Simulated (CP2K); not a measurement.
# CH9GeNSi (SMILES C[NH][GeH2][SiH3]): GFN2-xTB

Aim: the energy change on altering one bond length of CH9GeNSi at GFN2-xTB, from 2 runs. 

The results are computed with CP2K 2026.2.

3 further runs of the same task are left out: 2 that didn't finish, 1 set aside as unsound or not needed.

## Step 1: The system as given

The species is CH9GeNSi (13 atoms), meant as a singlet with charge 0. As SMILES, `C[NH][GeH2][SiH3]`. Geometry: a rough force-field guess. This is one conformer, not always the lowest.

Bond lengths: C1–N2 1.438 Å, N2–Ge3 1.847 Å, Ge3–Si4 2.280 Å, C1–H5 1.115 Å, C1–H6 1.189 Å, C1–H7 1.113 Å, N2–H8 0.999 Å, Ge3–H9 1.600 Å, Ge3–H10 1.573 Å, Si4–H11 1.445 Å, Si4–H12 1.526 Å, Si4–H13 1.376 Å. Some angles: C1–N2–Ge3 106.5°, N2–Ge3–Si4 112.8°, C1–N2–H8 109.1°, Ge3–N2–H8 106.4°, N2–C1–H5 113.7°, N2–C1–H6 107.0°, N2–C1–H7 112.9°, N2–Ge3–H9 109.2°, N2–Ge3–H10 110.2°, Si4–Ge3–H9 110.3°.

## Step 2: Energy and forces at GFN2-xTB

File molecule.xyz:

```xyz
13

C     -0.393900     1.718200    -0.580000
N     -0.611300     1.179300     0.735800
Ge     0.638000    -0.162000     0.965700
Si     0.229800    -1.982900    -0.344300
H     -0.579800     0.986600    -1.400200
H     -1.201000     2.576200    -0.741300
H      0.591100     2.225700    -0.683700
H     -1.506800     0.737900     0.764000
H      0.677100    -0.584700     2.508200
H      2.078100     0.373900     0.626900
H      0.171100    -1.597400    -1.735500
H     -1.167100    -2.474800     0.024700
H      1.095200    -3.030700    -0.125500
```

File job.py:

```python
import numpy as np
from ase.io import read
from ase.calculators.cp2k import CP2K

atoms = read("molecule.xyz")
atoms.set_cell([19.6, 21.6, 20.2])
atoms.center()
inp = """
&FORCE_EVAL
  METHOD QUICKSTEP
  &DFT
    CHARGE 0
    MULTIPLICITY 1
    ! Quickstep
    &QS
      METHOD XTB
      EPS_DEFAULT 1.0E-10
      &XTB
        GFN_TYPE TBLITE
        &TBLITE
          METHOD GFN2
        &END TBLITE
        CHECK_ATOMIC_CHARGES F
      &END XTB
    &END QS
    &POISSON
      PERIODIC NONE
      POISSON_SOLVER ANALYTIC
    &END POISSON
    &SCF
      SCF_GUESS ATOMIC
      EPS_SCF 1.0E-06
      MAX_SCF 150
      ADDED_MOS 8
      &DIAGONALIZATION
        ALGORITHM STANDARD
      &END DIAGONALIZATION
      &MIXING
        METHOD DIRECT_P_MIXING
        ALPHA 0.4
      &END MIXING
      &SMEAR ON
        METHOD FERMI_DIRAC
        ELECTRONIC_TEMPERATURE [K] 300
      &END SMEAR
    &END SCF
    ! extra output
    &PRINT
      &MOMENTS
        PERIODIC F
        REFERENCE COM
        MAX_MOMENT 1
      &END MOMENTS
      &MO ON
        ENERGIES T
        OCCUPATION_NUMBERS T
        NDIGITS 6
        &EACH
          QS_SCF 0
        &END EACH
        ADD_LAST NUMERIC
      &END MO
      &HIRSHFELD OFF
      &END HIRSHFELD
    &END PRINT
  &END DFT
  &SUBSYS
  &END SUBSYS
&END FORCE_EVAL
"""
calculator = CP2K(command="cp2k.psmp -s", label="mol", inp=inp, basis_set=None, basis_set_file=None, potential_file=None, pseudo_potential=None, xc=None, cutoff=None, max_scf=None, charge=None, uks=False,
            force_eval_method=None, print_level="LOW", poisson_solver=None, stress_tensor=False)
atoms.calc = calculator
print("E / eV:", round(atoms.get_potential_energy(), 6))
forces = atoms.get_forces()
print(np.array2string(forces, precision=5, suppress_small=True))
print("largest force / (eV/A): %.4f" % np.linalg.norm(forces, axis=1).max())
```

Started as:

```
$ OMP_NUM_THREADS=1 python job.py
```

The program printed:

```text
E / eV: -361.372578
[[-1.8318   2.138   -1.14738]
 [ 1.2757  -0.03862  0.18285]
 [ 1.03537 -0.22514  1.27926]
 [-2.38655  0.56065 -0.13757]
 [ 0.38509  0.45133  0.26772]
 [ 1.39553 -1.38722  0.14278]
 [-0.60155 -0.65323  0.16175]
 [-0.74287 -0.04223  0.10332]
 [-0.01725  0.45588 -0.71725]
 [-0.61171  0.12876  0.33739]
 [ 0.03012 -0.01278 -0.43433]
 [ 0.69832  0.20267 -0.27486]
 [ 1.3716  -1.57806  0.23634]]
largest force / (eV/A): 3.0402
```

mol.out, cut to the lines that bear on the results:

```text
CP2K| version string:                                       CP2K version 2026.2
[...]
 GLOBAL| Method name                                                        CP2K
[...]
 GLOBAL| Run type                                                   ENERGY_FORCE
[...]
 *** WARNING in qs_kind_types.F:2330 :: Information provided in the input ***
 *** file regarding BASIS for KIND <C> will be ignored!                   ***
 *** WARNING in qs_kind_types.F:2330 :: Information provided in the input ***
 *** file regarding BASIS for KIND <N> will be ignored!                   ***
 *** WARNING in qs_kind_types.F:2330 :: Information provided in the input ***
 *** file regarding BASIS for KIND <Ge> will be ignored!                  ***
 *** WARNING in qs_kind_types.F:2330 :: Information provided in the input ***
 *** file regarding BASIS for KIND <Si> will be ignored!                  ***
 *** WARNING in qs_kind_types.F:2330 :: Information provided in the input ***
[... 86 lines left out ...]
  *** SCF run converged in    24 steps ***
[...]
 ENERGY| Total FORCE_EVAL ( QS ) energy [hartree]            -13.280198470514492
[...]
```

Wall time 0.91 s (1 thread of Arm Neoverse V1, shared host).

## Step 3: The distorted shape at the same level

File molecule.xyz:

```xyz
13

C     -0.897928     1.530638    -0.461422
N     -1.115328     0.991738     0.854378
Ge     0.133972    -0.349562     1.084278
Si    -0.274228    -2.170462    -0.225722
H     -1.083828     0.799038    -1.281622
H     -1.705028     2.388638    -0.622722
H      0.087072     2.038138    -0.565122
H     -2.010828     0.550338     0.882578
H      0.173072    -0.772262     2.626778
H      2.078100     0.373900     0.626900
H     -0.332928    -1.784962    -1.616922
H     -1.671128    -2.662362     0.143278
H      0.591172    -3.218262    -0.006922
```

File run.py:

```python
import numpy as np
from ase.io import read
from ase.calculators.cp2k import CP2K

atoms = read("molecule.xyz")
atoms.set_cell([20.1, 21.6, 20.2])
atoms.center()
template = """
&FORCE_EVAL
 METHOD Quickstep
 &DFT
  &QS
   METHOD XTB
   EPS_DEFAULT 1.0E-10
   &XTB
    GFN_TYPE TBLITE
    &TBLITE
     METHOD GFN2
    &END TBLITE
    CHECK_ATOMIC_CHARGES F
   &END XTB
  &END QS
  &POISSON
   PERIODIC NONE
   POISSON_SOLVER ANALYTIC
  &END POISSON
  &SCF
   SCF_GUESS ATOMIC
   EPS_SCF 1.0E-06
   MAX_SCF 150
   ADDED_MOS 8
   &DIAGONALIZATION
    ALGORITHM STANDARD
   &END DIAGONALIZATION
   &MIXING
    METHOD DIRECT_P_MIXING
    ALPHA 0.4
   &END MIXING
   &SMEAR ON
    METHOD FERMI_DIRAC
    ELECTRONIC_TEMPERATURE [K] 300
   &END SMEAR
  &END SCF
  &PRINT
   &MOMENTS
    PERIODIC F
    REFERENCE COM
    MAX_MOMENT 1
   &END MOMENTS
   &MO ON
    ENERGIES T
    OCCUPATION_NUMBERS T
    NDIGITS 6
    &EACH
     QS_SCF 0
    &END EACH
    ADD_LAST NUMERIC
   &END MO
   &HIRSHFELD OFF
   &END HIRSHFELD
  &END PRINT
 &END DFT
 &SUBSYS
 &END SUBSYS
&END FORCE_EVAL
"""
calculator = CP2K(command="cp2k.psmp -s", label="qs", inp=template, basis_set=None, basis_set_file=None, potential_file=None, pseudo_potential=None, xc=None, cutoff=None, max_scf=None, charge=None, uks=False,
            force_eval_method=None, print_level="LOW", poisson_solver=None, stress_tensor=False)
atoms.calc = calculator
e = atoms.get_potential_energy()
f = atoms.get_forces()
print(f"energy = {e:.6f} eV")
print("forces (eV/angstrom):")
for s, v in zip(atoms.get_chemical_symbols(), f):
    print(f"{s:2s} {v[0]:10.5f} {v[1]:10.5f} {v[2]:10.5f}")
```

Started as:

```
$ OMP_NUM_THREADS=1 python run.py
```

The program printed:

```text
energy = -360.517911 eV
forces (eV/angstrom):
C    -1.82061    2.19801   -1.20042
N     1.24922    0.02101    0.19107
Ge    2.23031    0.56489    0.88534
Si   -2.17800    0.46824   -0.38370
H     0.38531    0.44412    0.26098
H     1.38463   -1.38155    0.14240
H    -0.60601   -0.68641    0.18182
H    -0.76433   -0.10209    0.13605
H    -0.00883    0.39360   -0.37508
H    -1.87524   -0.55701    0.53289
H     0.00046   -0.00031   -0.42195
H     0.64569    0.22035   -0.21861
H     1.35739   -1.58285    0.26922
```

qs.out, cut to the lines that bear on the results:

```text
CP2K| version string:                                       CP2K version 2026.2
[...]
 GLOBAL| Method name                                                        CP2K
[...]
 GLOBAL| Run type                                                   ENERGY_FORCE
[...]
 *** WARNING in qs_kind_types.F:2330 :: Information provided in the input ***
 *** file regarding BASIS for KIND <C> will be ignored!                   ***
 *** WARNING in qs_kind_types.F:2330 :: Information provided in the input ***
 *** file regarding BASIS for KIND <N> will be ignored!                   ***
 *** WARNING in qs_kind_types.F:2330 :: Information provided in the input ***
 *** file regarding BASIS for KIND <Ge> will be ignored!                  ***
 *** WARNING in qs_kind_types.F:2330 :: Information provided in the input ***
 *** file regarding BASIS for KIND <Si> will be ignored!                  ***
 *** WARNING in qs_kind_types.F:2330 :: Information provided in the input ***
[... 87 lines left out ...]
  *** SCF run converged in    25 steps ***
[...]
 ENERGY| Total FORCE_EVAL ( QS ) energy [hartree]            -13.248790027857202
[...]
```

Run time: 0.9 s. Hardware: 1 thread of Arm Neoverse V1, shared host.

## Step 4: Summary of results

At GFN2-xTB:

| quantity | value |
| --- | --- |
| first shape: total energy | -13.28020 Eh |
| first shape: dipole moment (from atomic charges alone) | 1.65 D |
| first shape: HOMO energy | -9.89 eV |
| first shape: LUMO energy | -5.77 eV |
| first shape: HOMO–LUMO gap | 4.12 eV |
| distorted shape: total energy | -13.24879 Eh |
| distorted shape: dipole moment (from atomic charges alone) | 2.79 D |
| distorted shape: HOMO energy | -10.04 eV |
| distorted shape: LUMO energy | -6.64 eV |
| distorted shape: HOMO–LUMO gap | 3.41 eV |
| energy change with the Ge3–H10 bond stretched from 1.573 to 2.124 Å | 0.855 eV |

**Reading.** With the Ge3–H10 bond stretched from 1.573 to 2.124 Å the energy rises by 0.85 eV (82.5 kJ/mol). The first shape isn't relaxed at this level, so the change isn't measured from a minimum. The dipole (first shape) comes from point charges on the atoms alone, without atomic dipoles, so it is partial. The dipole (distorted shape) comes from point charges on the atoms alone, without atomic dipoles, so it is partial.
